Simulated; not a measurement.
**H₇NSSi₂ (built from SMILES N[SiH]([SiH3])S): search for a transition state**

Is there a first-order saddle for this 1,2-elimination, which should form S2–H4 and break Si1–S2, N3–H4, and which two structures does it connect?

The runs use an electronic-structure code, Gaussian basis; PBE0-D4, def2-SVP first, then def2-TZVP.

21 further runs of the same task are left out: 21 set aside as unsound or not needed.

## Step 1: The starting structure

The guess: 11 atoms, charge 0, spin multiplicity 1.

Atoms are counted from 1 here; the program's logs count them from 0.

Bond lengths: Si1–N3 1.675 Å, Si1–H5 1.471 Å, Si1–Si6 2.311 Å, S2–H7 1.325 Å, N3–H8 1.006 Å, Si6–H9 1.466 Å, Si6–H10 1.469 Å, Si6–H11 1.466 Å. Angles: N3–Si1–H5 122.9°, N3–Si1–Si6 119.3°, H5–Si1–Si6 115.2°, Si1–N3–H8 132.1°, Si1–Si6–H9 112.6°, Si1–Si6–H10 108.4°, Si1–Si6–H11 113.8°, H9–Si6–H10 107.1°, H9–Si6–H11 106.8°, H10–Si6–H11 108.0°.

Coordinates:

```xyz
11

Si   -0.0433    0.7314    0.3849
S     2.2790    0.4617   -0.5646
N    -0.2863    1.3612   -1.1477
H     1.0010    1.3055   -1.5045
H     0.3252    1.5632    1.5404
Si   -0.9114   -1.3457    0.9051
H     1.9935   -0.6627   -1.2043
H    -0.9386    2.0400   -1.5031
H    -1.3170   -2.1004   -0.2843
H    -2.1152   -1.1525    1.7238
H     0.0131   -2.2017    1.6542
```

Distances that are to change: S2–H4 1.80 Å, Si1–S2 2.52 Å, N3–H4 1.34 Å.

## Step 2: Constrained relaxation of the guess

Input file hold/in.yaml:

```yaml
crystal:
  periodic: [false, false, false]
  atoms:
    - {symbol: Si, position_ang: [-0.043300, 0.731400, 0.384900]}
    - {symbol: S, position_ang: [2.279000, 0.461700, -0.564600]}
    - {symbol: N, position_ang: [-0.286300, 1.361200, -1.147700]}
    - {symbol: H, position_ang: [1.001000, 1.305500, -1.504500]}
    - {symbol: H, position_ang: [0.325200, 1.563200, 1.540400]}
    - {symbol: Si, position_ang: [-0.911400, -1.345700, 0.905100]}
    - {symbol: H, position_ang: [1.993500, -0.662700, -1.204300]}
    - {symbol: H, position_ang: [-0.938600, 2.040000, -1.503100]}
    - {symbol: H, position_ang: [-1.317000, -2.100400, -0.284300]}
    - {symbol: H, position_ang: [-2.115200, -1.152500, 1.723800]}
    - {symbol: H, position_ang: [0.013100, -2.201700, 1.654200]}
basis:
  gaussian: {orbitals: def2-SVP}
hamiltonian: {xc: pbe0, dispersion: d4}
relax: {f_tol: 0.08, max_steps: 120, escape_saddle: false, constraints: [{distance: [1, 3]}, {distance: [0, 1]}, {distance: [2, 3]}]}
```

No record of the launch command was kept for these runs.

The runs that follow: Saddle search in the small basis; Saddle search in triple zeta; Vibrations at the point found; Relaxing after a step of 0.30 Å one way along the mode; Relaxing after a step of 0.30 Å the other way along the mode.

**Question.** What will these runs give? Wanted: imaginary mode; barrier from the start side; barrier from the end side; energy of the step; pairs that change; zero-point energy at the saddle.

**Answer**, as computed:

| quantity | value |
| --- | --- |
| imaginary mode | 552i cm⁻¹ |
| barrier from the start side | 280.7 kJ/mol |
| barrier from the end side | 18.0 kJ/mol |
| energy of the step | +262.7 kJ/mol |
| pairs that change | S2–H4 formed, Si1–S2 broken, N3–H4 broken |
| zero-point energy at the saddle | 1.712 eV |

In words: The point has a single imaginary mode (552i cm⁻¹), as a transition state must. The two relaxations end on the structures that were planned. At PBE0-D4/def2-TZVP the electronic barrier is 280.7 kJ/mol, about 113 kT at 298 K, and the step runs 262.7 kJ/mol uphill. A step off the saddle overshot and began above it in energy, so the link to its end is likely but not proven. The ends are the nearest minima, not always the lowest complexes.

Timing: 97 of the runs behind this (inputs of 3 to 11 atoms) took 0.15 s to 2.9 min of wall time each (median 2.4 s), on 4 threads (processor not recorded). Among them: PBE0-D4/def2-TZVP relaxation (2 runs, 3 to 8 atoms), 0.55 to 19 s each; PBE0-D4/def2-SVP (11 atoms), 14 s; PBE0-D4/def2-TZVP (2 runs, 11 atoms), 39 s to 2.1 min each; PBE0-D4/def2-TZVP vibrational analysis (5 runs, 3 to 11 atoms), 0.65 s to 1.7 min each. Each time covers all that its run computed. The program was a development build.
